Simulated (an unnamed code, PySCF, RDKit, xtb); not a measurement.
# Solving CH3BBrF, step by step, part 2 of 2

Task: start from the formula CH3BBrF, draw up candidate structures, narrow them down in stages, and characterise the one that lies lowest at 298.15 K.

xtb, the unnamed code and PySCF; isolated molecules. Earlier steps stand in the parts before.

## (13) Density, orbitals and dipole (PBE0/def2-TZVPD)

Input file input.yaml:

```yaml
crystal:
  periodic: [false, false, false]
  atoms:
    - symbol: C
      position_ang: [-0.673942, -1.140703, 0.112826]
    - symbol: B
      position_ang: [-1.743766, -1.987806, -0.641154]
    - symbol: Br
      position_ang: [-1.730248, -2.177692, -2.567581]
    - symbol: F
      position_ang: [-2.732344, -2.585683, -0.000546]
    - symbol: H
      position_ang: [0.316047, -1.187173, -0.363054]
    - symbol: H
      position_ang: [-0.991662, -0.081646, 0.079559]
    - symbol: H
      position_ang: [-0.596418, -1.428155, 1.172809]
basis:
  gaussian: {orbitals: def2-TZVPD}
output: {forces: true, orbitals: {seedname: orbitals}}
hamiltonian: {xc: {name: PBE0}}
```

Run with:

```console
$ dft run input.yaml --threads 2 --pin off --max-ram 4350MiB --events-out events.jsonl --progress --plain --runs-dir runs
```

The program printed, shortened:

```text
Warning: RAYON_NUM_THREADS=2 ignored (pool sized by the plan → 2); use --threads N
Functional definition: PBE0
  name "PBE0"
[...]
1161 factors; their error is unknown
[...]
mean field -74517.25137380 eV, -2738.4584783799 hartree, gradient 2.3e-5 eV, S^2 0.000000; 0 other end points of the search recorded, 0 dependent functions left out
[...]
reference -74517.25141682 eV, -2738.4584799611 hartree; 29, 29 occupied and 169, 169 virtual orbitals, 1161 factors
[...]
Atom 2 at    -1.730248    -2.177692    -2.567581 Å, force    -0.016668     0.004773     0.175334 eV/Å
Atom 3 at    -2.732344    -2.585683    -0.000546 Å, force     0.144893     0.077957    -0.120822 eV/Å
Atom 4 at     0.316047    -1.187173    -0.363054 Å, force    -0.278382     0.012585     0.130537 eV/Å
Atom 5 at    -0.991662    -0.081646     0.079559 Å, force     0.093488    -0.273439     0.011741 eV/Å
Atom 6 at    -0.596418    -1.428155     1.172809 Å, force    -0.023852     0.079216    -0.291929 eV/Å
Dipole moment:     0.220081     0.187465     0.203014 e Å
```

Run time: 6.3 s. Hardware: 2 threads of Intel Xeon Platinum 8259CL at 2.50GHz (Skylake/Cascade Lake), shared host.

## (14) Frequencies after a tight-binding relaxation (GFN2-xTB)

Input file start.xyz:

```xyz
7
c150a
C     -0.673942    -1.140703     0.112826
B     -1.743766    -1.987806    -0.641154
Br    -1.730248    -2.177692    -2.567581
F     -2.732344    -2.585683    -0.000546
H      0.316047    -1.187173    -0.363054
H     -0.991662    -0.081646     0.079559
H     -0.596418    -1.428155     1.172809
```

Run with:

```console
$ xtb start.xyz --gfn 2 --ohess tight
```

The program printed, shortened:

```text
[...]
         ::                     SUMMARY                     ::
         :::::::::::::::::::::::::::::::::::::::::::::::::::::
         :: total energy             -13.800037937575 Eh    ::
         :: gradient norm              0.000184092647 Eh/a0 ::
         :: HOMO-LUMO gap              4.533251144428 eV    ::
         ::.................................................::
         :: SCC energy               -13.888239091753 Eh    ::
         :: -> isotropic ES            0.045520641549 Eh    ::
         :: -> anisotropic ES          0.000224140087 Eh    ::
         :: -> anisotropic XC         -0.012404971565 Eh    ::
         :: -> dispersion             -0.003040170373 Eh    ::
         :: repulsion energy           0.088201154178 Eh    ::
         :: add. restraining           0.000000000000 Eh    ::
         :: total charge              -0.000000000000 e     ::
         :::::::::::::::::::::::::::::::::::::::::::::::::::::
[...]
          | TOTAL ENERGY              -13.800037937578 Eh   |
          | TOTAL ENTHALPY            -13.750787667884 Eh   |
          | TOTAL FREE ENERGY         -13.786993843837 Eh   |
          | GRADIENT NORM               0.000184039333 Eh/α |
[...]
```

## (15) Electronic excitations (TD-B3LYP/def2-SVPD)

An in-house driver calls PySCF's response routines at TD-B3LYP/def2-SVPD; it has no typed input.

The program printed:

```text
coarse grid: 30408 points
cycle   1  E = -2738.4237126192  dE = -8.090e-01  |g| = 5.144e-01  |ddm| = 3.274e+00
cycle   2  E = -2738.3719366767  dE =  5.178e-02  |g| = 7.655e-01  |ddm| = 1.077e+00
cycle   3  E = -2738.4742736729  dE = -1.023e-01  |g| = 9.544e-02  |ddm| = 6.000e-01
cycle   4  E = -2738.4760217360  dE = -1.748e-03  |g| = 2.282e-02  |ddm| = 1.093e-01
cycle   5  E = -2738.4761314744  dE = -1.097e-04  |g| = 3.389e-03  |ddm| = 2.316e-02
cycle   6  E = -2738.4761335293  dE = -2.055e-06  |g| = 4.864e-04  |ddm| = 4.836e-03
final grid: 63216 points
cycle   7  E = -2738.4760326200  dE = -1.295e-08  |g| = 4.682e-04  |ddm| = 1.853e-03
cycle   8  E = -2738.4760326097  dE =  1.029e-08  |g| = 4.895e-04  |ddm| = 1.239e-03
cycle   9  E = -2738.4760326696  dE = -5.988e-08  |g| = 7.198e-05  |ddm| = 6.588e-04
cycle  10  E = -2738.4760326709  dE = -1.252e-09  |g| = 5.467e-06  |ddm| = 9.231e-05
cycle  11  E = -2738.4760326709  dE = -9.095e-13  |g| = 2.195e-06  |ddm| = 7.288e-06
converged SCF energy = -2738.4760326709

Static polarisability (au): isotropic 49.262, principal 40.581 46.295 60.911

Singlet excitations
state   eV       nm        f      main configurations
  1   5.9103    209.8   0.00030   H->L 1.00
  2   6.8188    181.8   0.10046   H-1->L 0.95
  3   7.0691    175.4   0.00081   H-2->L 0.99
  4   7.2539    170.9   0.05943   H->L+1 0.98
  5   7.6691    161.7   0.05388   H-1->L+1 0.98
  6   8.0303    154.4   0.00485   H->L+2 0.94
  7   8.4444    146.8   0.00031   H-1->L+2 0.92
  8   8.6055    144.1   0.12592   H-2->L+1 0.94

Triplet excitations (Tamm-Dancoff, eV): 5.7439 5.9443 6.6185
```

The roots found:

```
excited state  energy (eV)  strength
            1        5.910    0.0003
            2        6.819    0.1005
            3        7.069    0.0008
            4        7.254    0.0594
            5        7.669    0.0539
            6        8.030    0.0049
            7        8.444    0.0003
            8        8.605    0.1259
```

## (16) NMR shieldings (GIAO PBE0/pcSseg-1)

An in-house driver calls PySCF's response routines at GIAO PBE0/pcSseg-1; it has no typed input.

The program printed:

```text
coarse grid: 30408 points
cycle   1  E = -2738.0470261494  dE = -9.242e-01  |g| = 8.297e-01  |ddm| = 2.319e+00
cycle   2  E = -2738.0160156718  dE =  3.101e-02  |g| = 7.725e-01  |ddm| = 6.719e-01
cycle   3  E = -2738.0933130202  dE = -7.730e-02  |g| = 2.292e-01  |ddm| = 5.014e-01
cycle   4  E = -2738.1005155651  dE = -7.203e-03  |g| = 4.267e-02  |ddm| = 1.286e-01
cycle   5  E = -2738.1008237670  dE = -3.082e-04  |g| = 8.685e-03  |ddm| = 3.090e-02
cycle   6  E = -2738.1008414181  dE = -1.765e-05  |g| = 1.064e-03  |ddm| = 6.810e-03
cycle   7  E = -2738.1008415814  dE = -1.633e-07  |g| = 4.234e-04  |ddm| = 1.165e-03
final grid: 63216 points
cycle   8  E = -2738.1007610978  dE =  5.462e-09  |g| = 4.600e-04  |ddm| = 8.470e-04
cycle   9  E = -2738.1007610698  dE =  2.796e-08  |g| = 5.447e-04  |ddm| = 9.351e-04
cycle  10  E = -2738.1007611591  dE = -8.929e-08  |g| = 6.246e-05  |ddm| = 5.377e-04
cycle  11  E = -2738.1007611595  dE = -4.206e-10  |g| = 2.982e-06  |ddm| = 4.874e-05
converged SCF energy = -2738.1007611595

GIAO shielding tensors (ppm)
atom      isotropic    diamagn.    paramagn.     s11        s22        s33       span
  0 C      174.409     255.496     -81.087    157.853    168.955    196.421     38.568
  1 B       47.195     190.839    -143.644      0.795     67.487     73.303     72.509
  2 Br    2269.900    3124.018    -854.118   1674.789   2387.884   2747.028   1072.239
  3 F      162.642     462.306    -299.663     -3.210    104.325    386.812    390.021
  4 H       30.099      31.620      -1.521     25.588     30.102     34.607      9.018
  5 H       30.249      31.855      -1.606     26.692     28.205     35.851      9.158
  6 H       30.399      30.370       0.029     26.116     27.793     37.287     11.171
```

Isotropic shieldings, averaged over atoms that the bond graph makes equivalent (absolute, not shifts; non-relativistic, which misses 10 ppm and more beside bromine and heavier atoms):

```
     atoms  shielding (ppm)
        C1            174.4
        B2             47.2
       Br3           2269.9
        F4            162.6
H5, H6, H7            30.25
```

## (17) The cation at the same geometry (PBE0/def2-TZVPD)

Input file input.yaml:

```yaml
crystal:
  periodic: [false, false, false]
  atoms:
    - {symbol: C, position_ang: [-0.673942, -1.140703, 0.112826]}
    - {symbol: B, position_ang: [-1.743766, -1.987806, -0.641154]}
    - {symbol: Br, position_ang: [-1.730248, -2.177692, -2.567581]}
    - {symbol: F, position_ang: [-2.732344, -2.585683, -0.000546]}
    - {symbol: H, position_ang: [0.316047, -1.187173, -0.363054]}
    - {symbol: H, position_ang: [-0.991662, -0.081646, 0.079559]}
    - {symbol: H, position_ang: [-0.596418, -1.428155, 1.172809]}
basis:
  gaussian:
    orbitals: def2-TZVPD
magnetization:
  spin_polarized: true
  initial_magnetization: 1
hamiltonian:
  xc: pbe0
total_charge: 1
```

Run with:

```console
$ dft run input.yaml --threads 2 --pin off --max-ram 4350MiB --events-out events.jsonl --progress --plain --runs-dir runs
```

The program printed, shortened:

```text
Warning: RAYON_NUM_THREADS=2 ignored (pool sized by the plan → 2); use --threads N
[... 2 set-up lines as earlier in the session ...]
[...]
1161 factors; their error is unknown
[...]
mean field -74506.29419039 eV, -2738.0558093170 hartree, gradient 1.4e-5 eV, S^2 0.753852; 4 other end points of the search recorded, 0 dependent functions left out
reference -74506.29422302 eV, -2738.0558105158 hartree; 29, 28 occupied and 169, 170 virtual orbitals, 1161 factors
Total energy: -74506.29422302 eV, -2738.0558105158 hartree
```

It took 18 s on 2 threads of Intel Xeon Platinum 8259CL at 2.50GHz (Skylake/Cascade Lake), shared host; peak memory 0.63 GiB.

Difference from the parent: 10.96 eV.

## (18) The anion at the same geometry (PBE0/def2-TZVPD)

input.yaml, as its differences from that of step 17:

```diff
@@ -11,9 +11,6 @@
 basis:
-  gaussian:
-    orbitals: def2-TZVPD
-magnetization:
-  spin_polarized: true
-  initial_magnetization: 1
-hamiltonian:
-  xc: pbe0
-total_charge: 1
+  gaussian: {orbitals: def2-TZVPD}
+scf: {lower_state_search: off}
+magnetization: {spin_polarized: true, initial_magnetization: 1}
+total_charge: -1
+hamiltonian: {xc: {name: PBE0}}
```

Run with:

```console
$ dft run input.yaml --threads 2 --pin off --max-ram 4350MiB --events-out events.jsonl --progress --plain --runs-dir runs
```

The program printed, shortened:

```text
Warning: RAYON_NUM_THREADS=2 ignored (pool sized by the plan → 2); use --threads N
[... 2 set-up lines as earlier in the session ...]
[...]
1161 factors; their error is unknown
[...]
a density is far from that of the atoms, so the factors are made again for it
1365 factors; integrals over basis functions are off by at most 8.4e-4 eV
mean field -74516.60444656 eV, -2738.4347042425 hartree, gradient 3.1e-6 eV, S^2 0.750274; 0 other end points of the search recorded, 0 dependent functions left out
reference -74516.60447519 eV, -2738.4347052948 hartree; 30, 29 occupied and 168, 169 virtual orbitals, 1365 factors
Total energy: -74516.60447519 eV, -2738.4347052948 hartree
Checks for a lower state left out: stability, starts, cluster_reference, orbital_swaps, neighbouring_geometries, increment
```

It took 13 s on 2 threads of Intel Xeon Platinum 8259CL at 2.50GHz (Skylake/Cascade Lake), shared host; peak memory 0.58 GiB.

Parent less the species with the added electron: -0.65 eV. The extra electron isn't bound at this geometry, so the number measures the basis, not the molecule.

## (19) The triplet at the same geometry (PBE0/def2-TZVPD)

input.yaml, as its differences from that of step 18:

```diff
@@ -11,6 +11,8 @@
 basis:
-  gaussian: {orbitals: def2-TZVPD}
-scf: {lower_state_search: off}
-magnetization: {spin_polarized: true, initial_magnetization: 1}
-total_charge: -1
-hamiltonian: {xc: {name: PBE0}}
+  gaussian:
+    orbitals: def2-TZVPD
+magnetization:
+  spin_polarized: true
+  initial_magnetization: 2
+hamiltonian:
+  xc: {name: PBE0}
```

Run with:

```console
$ dft run input.yaml --threads 2 --pin off --max-ram 4350MiB --events-out events.jsonl --progress --plain --runs-dir runs
```

The program printed, shortened:

```text
Warning: RAYON_NUM_THREADS=2 ignored (pool sized by the plan → 2); use --threads N
[... 2 set-up lines as earlier in the session ...]
[...]
1161 factors; their error is unknown
[...]
mean field -74511.17322172 eV, -2738.2351104111 hartree, gradient 1.3e-5 eV, S^2 2.006120; 6 other end points of the search recorded, 0 dependent functions left out
reference -74511.17327118 eV, -2738.2351122286 hartree; 30, 28 occupied and 168, 170 virtual orbitals, 1161 factors
Total energy: -74511.17327118 eV, -2738.2351122286 hartree
```

Run time: 26 s. Hardware: 2 threads of Intel Xeon Platinum 8259CL at 2.50GHz (Skylake/Cascade Lake), shared host; peak memory 0.9 GiB.

It lies 6.08 eV above the singlet.

## (20) Stability of the closed-shell solution (PBE0/def2-SVP)

start.xyz, as its differences from that of step 14:

```diff
@@ -1,3 +1,3 @@
 7
-c150a
+
 C     -0.673942    -1.140703     0.112826
```

Input file input.py:

```python
from pyscf import gto, dft

mol = gto.M(
    atom='start.xyz',
    max_memory=3100,
    verbose=3,
    basis='def2-svp',
)

myscf = dft.RKS(mol)
myscf.xc = 'pbe0'
myscf = myscf.density_fit(auxbasis='def2-universal-jkfit')
myscf.grids.level = 3
myscf.max_cycle = 100
myscf.kernel()
if not myscf.converged:
    myscf = myscf.newton().run(myscf.mo_coeff, myscf.mo_occ)

e_final = myscf.e_tot
print('E = %.10f Eh' % e_final)
mo_i, mo_e, stable_i, stable_e = myscf.stability(internal=True, external=True, return_status=True)
print('stable: internal', stable_i, 'external', stable_e)
```

Run with:

```console
$ OMP_NUM_THREADS=2 python input.py
```

The program printed:

```text
converged SCF energy = -2737.95596875499
E = -2737.9559687550 Eh
<class 'pyscf.df.df_jk.DFRKS'> wavefunction is stable in the internal stability analysis
<class 'pyscf.df.df_jk.DFRKS'> wavefunction is stable in the real -> complex stability analysis
<class 'pyscf.df.df_jk.DFRKS'> wavefunction is stable in the RHF/RKS -> UHF/UKS stability analysis
stable: internal True external True
```

## (21) Outcome

What follows sums up all 2 parts.

| quantity | value |
| --- | --- |
| lowest structure found | CB(F)Br, singlet, C1 |
| next finalist | FBCBr, singlet, 34.9 kcal/mol higher in G |
| share at equilibrium, among the finalists | 100.0 % |
| funnel | 18 starts, 13 minima at GFN2-xTB, 8 screening runs, 3 relaxed, 2 ranked |
| harmonic wavenumbers, lowest and highest (B3LYP-D3(BJ)/def2-SVP) | 39 and 3147 cm⁻¹ |
| rotational constants, same geometry | 0.2913, 0.09181, 0.07072 cm⁻¹ |
| dipole moment (PBE0/def2-TZVPD) | 1.70 D |
| HOMO energy (PBE0/def2-TZVPD) | -8.50 eV |
| LUMO energy (PBE0/def2-TZVPD) | -0.78 eV |
| HOMO–LUMO gap (PBE0/def2-TZVPD) | 7.72 eV |
| lowest excitation (TD-B3LYP/def2-SVPD) | 5.91 eV (f = 0.000) |
| strongest of the states computed, same level | 8.61 eV (f = 0.126) |
| lowest triplet excitation, same level, Tamm-Dancoff | 5.74 eV |
| vertical ionisation energy | 10.96 eV |
| vertical electron affinity | -0.65 eV (unbound: the value depends on the basis) |
| vertical triplet less singlet | +6.08 eV |

What this shows: The search ends on `CB(F)Br`. Among the finalists first place is clear (34.9 kcal/mol); structures outside the list aren't covered. GFN2-xTB, HF/STO-3G, r2SCAN-D4/def2-SVP, B3LYP-D3(BJ)/def2-SVP, HF/def2-TZVP and MP2/def2-TZVP already put its bonding pattern lowest among the structures in one piece. Lowest found is not proven lowest: the search is finite, and each finalist counts with one conformer. Patterns outside the rules of the enumeration were met only by chance.
